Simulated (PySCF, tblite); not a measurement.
# C₂H₃F₃NO₄S₂−: changes of charge

Wanted: changes of charge for C₂H₃F₃NO₄S₂− (`CS(=O)(=O)[N-]S(=O)(=O)C(F)(F)F`).

Programs: tblite 0.8.0 and PySCF 2.14.0, with routines of our own; each step states its level. All values are computed. Atoms count from 0.

## (1) The starting structure

15 atoms, charge -1, multiplicity 1; geometry from: start built from the parent or by distance geometry.

## (2) Optimising the geometry with GFN2-xTB

Job settings and geometry (Å):

```
{"job": {"kind": "relax", "xc": "GFN2-xTB", "basis": "xTB"}, "charge": -1, "multiplicity": 1}
C     -2.140200    -0.383500    -0.418000
S     -1.369400     0.433900     0.942200
O     -2.188800     1.594300     1.178100
O     -1.436800    -0.534400     2.029100
N      0.081700     0.796900     0.452200
S      0.870900    -0.367400    -0.282300
O      0.626000    -0.481700    -1.724800
O      0.998900    -1.641500     0.425400
C      2.548800     0.380300    -0.138500
F      2.909200     0.599700     1.162200
F      2.602900     1.600000    -0.763800
F      3.510400    -0.386600    -0.700400
H     -1.746300    -1.369100    -0.553300
H     -3.209100    -0.486800    -0.175200
H     -2.067200     0.262200    -1.304100
```

Run with:

```sh
$ OMP_NUM_THREADS=1 python redox_run.py task.json out
```

The driver reads the jobs from task.json and runs them one after another.

Log:

```text
step      E/eV     max force
  0   -1249.98849    2.037
  1   -1250.15731    1.122
  2   -1250.19023    0.486
  3   -1250.21223    0.375
  4   -1250.23358    0.308
  5   -1250.23840    0.204
  6   -1250.24326    0.187
  7   -1250.24606    0.153
  8   -1250.24815    0.102
  9   -1250.24942    0.079
 10   -1250.25036    0.082
 11   -1250.25107    0.059
 12   -1250.25151    0.044
 13   -1250.25177    0.033
 14   -1250.25193    0.032
 15   -1250.25206    0.033
 16   -1250.25222    0.034
 17   -1250.25242    0.040
 18   -1250.25260    0.037
 19   -1250.25273    0.024
 20   -1250.25280    0.022
 21   -1250.25286    0.023
 22   -1250.25291    0.023
 23   -1250.25297    0.022
 24   -1250.25304    0.030
 25   -1250.25312    0.024
 26   -1250.25318    0.019
 27   -1250.25323    0.016
 28   -1250.25326    0.018
 29   -1250.25331    0.020
 30   -1250.25336    0.023
 31   -1250.25341    0.023
 32   -1250.25346    0.018
 33   -1250.25351    0.024
 34   -1250.25357    0.018
 35   -1250.25361    0.015
 36   -1250.25363    0.014
 37   -1250.25366    0.019
 38   -1250.25370    0.024
 39   -1250.25375    0.021
 40   -1250.25379    0.016
 41   -1250.25382    0.014
 42   -1250.25384    0.013
 43   -1250.25388    0.019
 44   -1250.25394    0.025
 45   -1250.25403    0.028
 46   -1250.25413    0.029
 47   -1250.25424    0.031
 48   -1250.25440    0.040
 49   -1250.25459    0.036
 50   -1250.25476    0.032
 51   -1250.25490    0.033
 52   -1250.25505    0.037
 53   -1250.25531    0.051
 54   -1250.25583    0.065
 55   -1250.25664    0.085
 56   -1250.25745    0.089
 57   -1250.25782    0.140
 58   -1250.25890    0.096
 59   -1250.25960    0.073
 60   -1250.26150    0.124
 61   -1250.26238    0.088
 62   -1250.26331    0.071
 63   -1250.26462    0.144
 64   -1250.26540    0.065
 65   -1250.26600    0.066
 66   -1250.26713    0.057
 67   -1250.26747    0.054
 68   -1250.26849    0.068
 69   -1250.26920    0.096
 70   -1250.27008    0.084
 71   -1250.27109    0.108
 72   -1250.27256    0.118
 73   -1250.27444    0.148
 74   -1250.27721    0.163
 75   -1250.27992    0.288
 76   -1250.28513    0.165
 77   -1250.29020    0.153
 78   -1250.29541    0.168
 79   -1250.29797    0.223
 80   -1250.30234    0.194
 81   -1250.30644    0.265
 82   -1250.31278    0.430
 83   -1250.32035    0.252
 84   -1250.32778    0.396
 85   -1250.33848    0.280
 86   -1250.34728    0.269
 87   -1250.35961    0.329
 88   -1250.34970    0.492
 89   -1250.36797    0.259
 90   -1250.36937    0.318
 91   -1250.37229    0.172
 92   -1250.37361    0.138
 93   -1250.37447    0.094
 94   -1250.37523    0.091
 95   -1250.37583    0.099
 96   -1250.37642    0.118
 97   -1250.37706    0.104
 98   -1250.37795    0.076
 99   -1250.37925    0.111
100   -1250.38099    0.123
101   -1250.38282    0.100
102   -1250.38467    0.100
103   -1250.38633    0.085
104   -1250.38773    0.086
105   -1250.38875    0.079
106   -1250.38957    0.087
107   -1250.39029    0.069
108   -1250.39079    0.042
109   -1250.39102    0.030
110   -1250.39112    0.024
111   -1250.39121    0.022
112   -1250.39132    0.023
113   -1250.39146    0.025
114   -1250.39158    0.022
115   -1250.39167    0.023
116   -1250.39173    0.028
117   -1250.39181    0.030
118   -1250.39195    0.032
119   -1250.39226    0.047
120   -1250.39293    0.075
121   -1250.39425    0.138
122   -1250.39613    0.213
123   -1250.39973    0.185
124   -1250.40398    0.165
125   -1250.40604    0.189
126   -1250.40240    0.362
127   -1250.40789    0.234
128   -1250.40969    0.126
129   -1250.41140    0.125
130   -1250.41206    0.572
131   -1250.41853    0.196
132   -1250.42390    0.153
133   -1250.41935    0.720
134   -1250.42998    0.113
135   -1250.43372    0.136
136   -1250.43619    0.519
137   -1250.44200    0.107
138   -1250.44469    0.091
139   -1250.44536    0.226
140   -1250.44736    0.042
141   -1250.44772    0.039
142   -1250.44806    0.028
143   -1250.44822    0.031
144   -1250.44836    0.024
145   -1250.44845    0.033
146   -1250.44855    0.025
147   -1250.44867    0.025
148   -1250.44879    0.030
149   -1250.44897    0.044
150   -1250.44915    0.036
151   -1250.44929    0.046
152   -1250.44939    0.027
153   -1250.44950    0.032
154   -1250.44972    0.041
155   -1250.44999    0.051
156   -1250.45043    0.063
157   -1250.45106    0.068
158   -1250.45179    0.068
159   -1250.45237    0.036
160   -1250.45261    0.045
161   -1250.45269    0.036
162   -1250.45278    0.020
163   -1250.45285    0.020
164   -1250.45292    0.024
165   -1250.45299    0.022
166   -1250.45305    0.018
167   -1250.45310    0.012
168   -1250.45313    0.014
169   -1250.45316    0.013
170   -1250.45317    0.010
171   -1250.45318    0.008
```

Step by step: (not every step is listed)

```
step  energy from step 0 (eV)  largest force (eV/Å)
   0                   0.0000                2.0369
   1                  -0.1688                1.1217
   2                  -0.2017                0.4863
   3                  -0.2237                0.3754
   4                  -0.2451                0.3083
   5                  -0.2499                0.2039
   6                  -0.2548                0.1865
   7                  -0.2576                0.1528
   8                  -0.2597                0.1016
  23                  -0.2645                0.0224
  38                  -0.2652                0.0239
  53                  -0.2668                0.0510
  68                  -0.2800                0.0676
  83                  -0.3319                0.2518
  98                  -0.3895                0.0762
 113                  -0.4030                0.0250
 128                  -0.4212                0.1257
 143                  -0.4597                0.0307
 158                  -0.4633                0.0681
 166                  -0.4646                0.0178
 167                  -0.4646                0.0124
 168                  -0.4646                0.0143
 169                  -0.4647                0.0126
 170                  -0.4647                0.0103
 171                  -0.4647                0.0079
```

Distances of close pairs at the start and the end, largest changes first:

| bond | before (Å) | after (Å) | change (Å) |
| --- | --- | --- | --- |
| S5–C8 | 1.843 | 1.909 | +0.067 |
| C0–S1 | 1.764 | 1.818 | +0.053 |
| C8–F10 | 1.372 | 1.335 | -0.036 |
| C8–F9 | 1.367 | 1.331 | -0.036 |
| S1–N4 | 1.574 | 1.607 | +0.033 |
| S5–O6 | 1.468 | 1.437 | -0.030 |
| N4–S5 | 1.587 | 1.560 | -0.026 |
| S5–O7 | 1.463 | 1.443 | -0.020 |

The end geometry stands in the next job.

## (3) Vibrational analysis with GFN2-xTB

Job settings and geometry (Å):

```
{"job": {"kind": "ir", "xc": "GFN2-xTB", "basis": "xTB"}, "charge": -1, "multiplicity": 1}
C     -2.238522    -0.632205     0.079573
S     -1.092880     0.734379     0.431081
O     -1.909743     1.908076     0.631261
O     -0.272475     0.341047     1.550660
N     -0.208922     0.911753    -0.899120
S      0.898238    -0.181973    -1.011560
O      1.646807    -0.029382    -2.229088
O      0.475679    -1.527890    -0.709299
C      2.208696     0.201575     0.323196
F      2.210720    -0.630040     1.362848
F      2.143241     1.454591     0.780055
F      3.436336     0.081254    -0.230800
H     -1.621761    -1.482934    -0.176128
H     -2.821956    -0.811660     0.972794
H     -2.862286    -0.320610    -0.746642
```

Log:

```text
mode    cm-1     km/mol
  1      46.4      2.49
  2      70.0      2.01
  3      83.8      3.13
  4     139.2      5.61
  5     151.8      1.85
  6     168.0      6.66
  7     172.5      2.79
  8     217.1      0.55
  9     255.0      7.14
 10     280.1      2.02
 11     292.4      0.72
 12     314.8      9.00
 13     350.2     25.63
 14     370.3     22.34
 15     464.5     25.20
 16     472.7     32.38
 17     479.6     74.26
 18     491.1     36.19
 19     529.7    296.30
 20     532.7    148.84
 21     654.0      1.17
 22     691.5    186.48
 23     825.4     28.41
 24     851.9     19.66
 25     870.9    240.09
 26     996.5    413.35
 27    1032.0     68.40
 28    1102.4    414.99
 29    1112.1    248.56
 30    1127.3    525.50
 31    1150.2    169.80
 32    1222.1    519.57
 33    1235.1    356.55
 34    1247.1    473.83
 35    1428.5      1.39
 36    1432.5      6.77
 37    3058.4      9.75
 38    3082.8     11.41
 39    3091.0      4.20
ZPE 191.963  H(298)-E 227.999  G(298)-E 91.118 kJ/mol  S 459.10 J/(mol K)
```

Which atoms move in the most intense modes:

```
cm⁻¹  km/mol                                  atoms
 530   296.3     S5 30 %, N4 16 %, O6 13 %, O7 13 %
 996   413.4                       N4 58 %, O6 10 %
1102   415.0     C8 21 %, O2 21 %, O3 20 %, S1 18 %
1112   248.6                       C8 52 %, F9 10 %
1127   525.5    C8 39 %, S5 17 %, N4 16 %, F10 10 %
1222   519.6     S1 26 %, O3 17 %, S5 17 %, O6 15 %
1235   356.6  H14 18 %, H12 17 %, H13 15 %, C0 14 %
1247   473.8    S5 21 %, O6 15 %, H12 12 %, O7 11 %
```

## (4) Relaxing the molecule at PBE0-D3(BJ)/def2-SVP

Settings changed since step 3:

```diff
@@ -1,2 +1,2 @@
-{"job": {"kind": "ir", "xc": "GFN2-xTB", "basis": "xTB"}, "charge": -1, "multiplicity": 1}
+{"job": {"xc": "PBE0", "basis": "def2-SVP", "d3": "d3bj", "grid": 1, "kind": "geom"}, "charge": -1, "multiplicity": 1}
 C     -2.238522    -0.632205     0.079573
```

Log:

```text
step   0  E = -1527.69577644  max force = 0.030684
step   1  E = -1527.70654047  max force = 0.005753
step   2  E = -1527.70698920  max force = 0.002745
step   3  E = -1527.70715466  max force = 0.001842
step   4  E = -1527.70724261  max force = 0.003007
step   5  E = -1527.70731388  max force = 0.003126
step   6  E = -1527.70742737  max force = 0.002011
step   7  E = -1527.70749995  max force = 0.001383
step   8  E = -1527.70753634  max force = 0.002123
step   9  E = -1527.70756448  max force = 0.001067
step  10  E = -1527.70759944  max force = 0.001126
step  11  E = -1527.70762877  max force = 0.002402
step  12  E = -1527.70761908  max force = 0.002830
step  13  E = -1527.70771815  max force = 0.001129
step  14  E = -1527.70778445  max force = 0.001388
step  15  E = -1527.70777571  max force = 0.002187
step  16  E = -1527.70783610  max force = 0.001236
step  17  E = -1527.70785511  max force = 0.001265
step  18  E = -1527.70787305  max force = 0.001088
step  19  E = -1527.70787032  max force = 0.000366
step  20  E = -1527.70787332  max force = 0.000156
optimisation converged
```

Run time: 8.9 min. Hardware: 1 thread of Intel Xeon Platinum 8375C at 2.90GHz, shared host; peak memory 0.87 GiB.

Along the way:

| step | energy from step 0 (eV) | largest force component (eV/Å) |
| --- | --- | --- |
| 0 | 0.0000 | 1.5778 |
| 1 | -0.2929 | 0.2958 |
| 2 | -0.3051 | 0.1412 |
| 3 | -0.3096 | 0.0947 |
| 4 | -0.3120 | 0.1546 |
| 5 | -0.3139 | 0.1607 |
| 6 | -0.3170 | 0.1034 |
| 7 | -0.3190 | 0.0711 |
| 8 | -0.3200 | 0.1092 |
| 9 | -0.3208 | 0.0549 |
| 10 | -0.3217 | 0.0579 |
| 11 | -0.3225 | 0.1235 |
| 12 | -0.3223 | 0.1455 |
| 13 | -0.3250 | 0.0581 |
| 14 | -0.3268 | 0.0714 |
| 15 | -0.3265 | 0.1125 |
| 16 | -0.3282 | 0.0636 |
| 17 | -0.3287 | 0.0650 |
| 18 | -0.3292 | 0.0559 |
| 19 | -0.3291 | 0.0188 |
| 20 | -0.3292 | 0.0080 |

Distances of close pairs at the start and the end, largest changes first:

```
 bond  before (Å)  after (Å)  change (Å)
S5–C8       1.909      1.863      -0.046
C0–S1       1.818      1.789      -0.028
S5–O7       1.443      1.469      +0.027
S1–O3       1.443      1.466      +0.024
S5–O6       1.437      1.458      +0.021
S1–N4       1.607      1.628      +0.021
N4–S5       1.560      1.580      +0.020
S1–O2       1.444      1.462      +0.018
```

The next job starts from the end point, and lists it.

```
                         at the end point                value
  point group (found at 0.08 Å tolerance)                   C1
rotational constants (GHz, main isotopes)  1.334, 0.568, 0.514
```

## (5) Single point (C₂H₃F₃NO₄S₂−): B3LYP-D3(BJ)/ma-def2-SVP

Geometry: PBE0-D3(BJ)/def2-SVP.

Job settings and geometry (Å):

```
{"job": {"kind": "sp", "xc": "B3LYP", "basis": "ma-def2-SVP", "d3": "d3bj", "grid": 2}, "charge": -1, "multiplicity": 1}
C     -2.260772    -0.655207    -0.159840
S     -1.290702     0.754892     0.361436
O     -2.121773     1.940544     0.162371
O     -0.834311     0.457854     1.723011
N     -0.080877     0.843713    -0.723709
S      1.062400    -0.244495    -0.805277
O      1.798602    -0.079575    -2.053282
O      0.684479    -1.603926    -0.395171
C      2.334110     0.246763     0.464565
F      1.973034    -0.068761     1.696749
F      2.574853     1.553731     0.415526
F      3.479274    -0.390069     0.200113
H     -1.607314    -1.535921    -0.119840
H     -3.101491    -0.736783     0.541999
H     -2.618233    -0.467583    -1.179782
```

Log:

```text
coarse grid: 15944 points
cycle   1  E = -1527.9764909469  dE =  3.338e+00  |g| = 1.844e+00  |ddm| = 5.402e+00
cycle   2  E = -1525.5980352708  dE =  2.378e+00  |g| = 4.009e+00  |ddm| = 9.024e+00
cycle   3  E = -1528.5763191953  dE = -2.978e+00  |g| = 4.380e-01  |ddm| = 7.297e+00
cycle   4  E = -1528.6044591268  dE = -2.814e-02  |g| = 2.694e-01  |ddm| = 1.031e+00
cycle   5  E = -1528.6186849757  dE = -1.423e-02  |g| = 6.028e-02  |ddm| = 4.225e-01
cycle   6  E = -1528.6194715673  dE = -7.866e-04  |g| = 1.644e-02  |ddm| = 1.358e-01
cycle   7  E = -1528.6195171318  dE = -4.556e-05  |g| = 8.173e-03  |ddm| = 3.461e-02
cycle   8  E = -1528.6195291499  dE = -1.202e-05  |g| = 2.045e-03  |ddm| = 1.066e-02
cycle   9  E = -1528.6195299782  dE = -8.283e-07  |g| = 5.394e-04  |ddm| = 3.844e-03
final grid: 152664 points
cycle  10  E = -1528.8144831353  dE = -3.633e-05  |g| = 6.402e-03  |ddm| = 7.391e-02
cycle  11  E = -1528.8144718134  dE =  1.132e-05  |g| = 1.018e-02  |ddm| = 1.513e-02
cycle  12  E = -1528.8144898817  dE = -1.807e-05  |g| = 1.564e-03  |ddm| = 1.189e-02
cycle  13  E = -1528.8144903559  dE = -4.742e-07  |g| = 2.241e-04  |ddm| = 2.304e-03
cycle  14  E = -1528.8144903624  dE = -6.478e-09  |g| = 1.235e-04  |ddm| = 4.842e-04
cycle  15  E = -1528.8144903654  dE = -3.046e-09  |g| = 3.390e-05  |ddm| = 2.471e-04
converged SCF energy = -1528.8144903654
```

Run time: 33 s. Hardware: 1 thread of Intel Xeon Platinum 8375C at 2.90GHz, shared host; peak memory 0.79 GiB.

## (6) Single point (C₂H₃F₃NO₄S₂ radical): B3LYP-D3(BJ)/ma-def2-SVP

Geometry: PBE0-D3(BJ)/def2-SVP, that of another charge or spin state.

Settings changed since step 5:

```diff
@@ -1,2 +1,2 @@
-{"job": {"kind": "sp", "xc": "B3LYP", "basis": "ma-def2-SVP", "d3": "d3bj", "grid": 2}, "charge": -1, "multiplicity": 1}
+{"job": {"kind": "sp", "xc": "B3LYP", "basis": "ma-def2-SVP", "d3": "d3bj", "grid": 2}, "charge": 0, "multiplicity": 2}
 C     -2.260772    -0.655207    -0.159840
```

Log:

```text
final grid: 152664 points
cycle   1  E = -1528.6007235243  dE =  1.172e-08  |g| = 1.939e-04  |ddm| = 3.591e-04
cycle   2  E = -1528.6007234028  dE =  1.214e-07  |g| = 5.685e-04  |ddm| = 9.297e-04
cycle   3  E = -1528.6007235412  dE = -1.384e-07  |g| = 2.804e-05  |ddm| = 6.976e-04
cycle   4  E = -1528.6007235417  dE = -4.679e-10  |g| = 1.390e-05  |ddm| = 5.162e-05
converged SCF energy = -1528.6007235417
```

Wall time 4.5 min (1 thread of Intel Xeon Platinum 8375C at 2.90GHz, shared host); peak memory 0.82 GiB.

## (7) Optimising the geometry with GFN2-xTB

This step treats C₂H₃F₃NO₄S₂ radical, labelled `CS(=O)(=O)[N]S(=O)(=O)C(F)(F)F` (the label fixes atoms and charge, not where charge and spin sit).

Job settings and geometry (Å):

```
{"job": {"kind": "relax", "xc": "GFN2-xTB", "basis": "xTB"}, "charge": 0, "multiplicity": 2}
C     -2.244500    -0.661300    -0.165100
S     -1.301400     0.763500     0.338400
O     -2.104300     1.932900     0.165600
O     -0.836800     0.472500     1.702400
N     -0.084100     0.839900    -0.712400
S      1.051400    -0.246200    -0.814100
O      1.799000    -0.073700    -2.064300
O      0.695900    -1.594900    -0.390100
C      2.343100     0.239900     0.463300
F      1.963700    -0.071400     1.702100
F      2.567900     1.549800     0.408700
F      3.470800    -0.396800     0.200000
H     -1.618500    -1.533600    -0.103200
H     -3.094100    -0.738700     0.533100
H     -2.625700    -0.450700    -1.179300
```

Log:

```text
step      E/eV     max force
  0   -1240.05550    2.444
  1   -1240.21190    1.071
  2   -1240.23098    0.496
  3   -1240.23959    0.328
  4   -1240.24763    0.262
  5   -1240.25488    0.263
  6   -1240.25913    0.244
  7   -1240.26275    0.239
  8   -1240.26653    0.278
  9   -1240.27082    0.228
 10   -1240.27447    0.147
 11   -1240.27753    0.151
 12   -1240.28044    0.178
 13   -1240.28402    0.234
 14   -1240.28806    0.206
 15   -1240.29146    0.156
 16   -1240.29371    0.107
 17   -1240.29505    0.084
 18   -1240.29604    0.088
 19   -1240.29693    0.071
 20   -1240.29771    0.075
 21   -1240.29846    0.071
 22   -1240.29918    0.066
 23   -1240.29991    0.062
 24   -1240.30069    0.066
 25   -1240.30147    0.075
 26   -1240.30210    0.062
 27   -1240.30251    0.046
 28   -1240.30281    0.044
 29   -1240.30317    0.049
 30   -1240.30368    0.067
 31   -1240.30429    0.070
 32   -1240.30493    0.066
 33   -1240.30561    0.066
 34   -1240.30642    0.089
 35   -1240.30739    0.113
 36   -1240.30845    0.101
 37   -1240.30945    0.076
 38   -1240.31050    0.084
 39   -1240.31185    0.112
 40   -1240.31361    0.133
 41   -1240.31547    0.113
 42   -1240.31715    0.110
 43   -1240.31870    0.120
 44   -1240.32041    0.122
 45   -1240.32195    0.146
 46   -1240.32335    0.224
 47   -1240.32494    0.085
 48   -1240.32592    0.075
 49   -1240.32683    0.085
 50   -1240.32818    0.096
 51   -1240.32983    0.102
 52   -1240.33169    0.095
 53   -1240.33317    0.156
 54   -1240.33448    0.187
 55   -1240.33657    0.159
 56   -1240.33844    0.098
 57   -1240.33978    0.096
 58   -1240.34156    0.150
 59   -1240.34400    0.163
 60   -1240.34735    0.136
 61   -1240.34967    0.097
 62   -1240.35124    0.129
 63   -1240.35245    0.095
 64   -1240.35389    0.058
 65   -1240.35493    0.066
 66   -1240.35606    0.075
 67   -1240.35712    0.077
 68   -1240.35835    0.073
 69   -1240.35947    0.074
 70   -1240.36024    0.053
 71   -1240.36067    0.037
 72   -1240.36089    0.032
 73   -1240.36107    0.032
 74   -1240.36125    0.036
 75   -1240.36138    0.036
 76   -1240.36149    0.034
 77   -1240.36161    0.026
 78   -1240.36175    0.027
 79   -1240.36189    0.026
 80   -1240.36199    0.023
 81   -1240.36208    0.024
 82   -1240.36221    0.028
 83   -1240.36236    0.028
 84   -1240.36250    0.024
 85   -1240.36258    0.027
 86   -1240.36266    0.029
 87   -1240.36275    0.026
 88   -1240.36288    0.028
 89   -1240.36299    0.023
 90   -1240.36308    0.021
 91   -1240.36315    0.021
 92   -1240.36323    0.022
 93   -1240.36329    0.020
 94   -1240.36331    0.009
```

Step by step: (not every step is listed)

```
step  energy from step 0 (eV)  largest force (eV/Å)
   0                   0.0000                2.4438
   1                  -0.1564                1.0705
   2                  -0.1755                0.4964
   3                  -0.1841                0.3280
   4                  -0.1921                0.2624
   5                  -0.1994                0.2631
   6                  -0.2036                0.2443
   7                  -0.2073                0.2391
   8                  -0.2110                0.2775
  16                  -0.2382                0.1067
  24                  -0.2452                0.0662
  32                  -0.2494                0.0664
  40                  -0.2581                0.1331
  48                  -0.2704                0.0755
  56                  -0.2829                0.0984
  64                  -0.2984                0.0585
  72                  -0.3054                0.0322
  80                  -0.3065                0.0226
  88                  -0.3074                0.0275
  89                  -0.3075                0.0227
  90                  -0.3076                0.0210
  91                  -0.3076                0.0212
  92                  -0.3077                0.0222
  93                  -0.3078                0.0198
  94                  -0.3078                0.0094
```

Distances of close pairs at the start and the end, largest changes first:

```csv
bond,before (Å),after (Å),change (Å)
C0–S1,1.781,1.847,+0.065
S5–O6,1.467,1.418,-0.049
S1–O3,1.470,1.428,-0.042
S5–C8,1.881,1.915,+0.035
N4–S5,1.575,1.603,+0.029
S5–O7,1.458,1.431,-0.027
C0–H14,1.104,1.082,-0.022
C0–H13,1.102,1.084,-0.018
```

The end geometry stands in the next job.

[end of part 1 of 2]
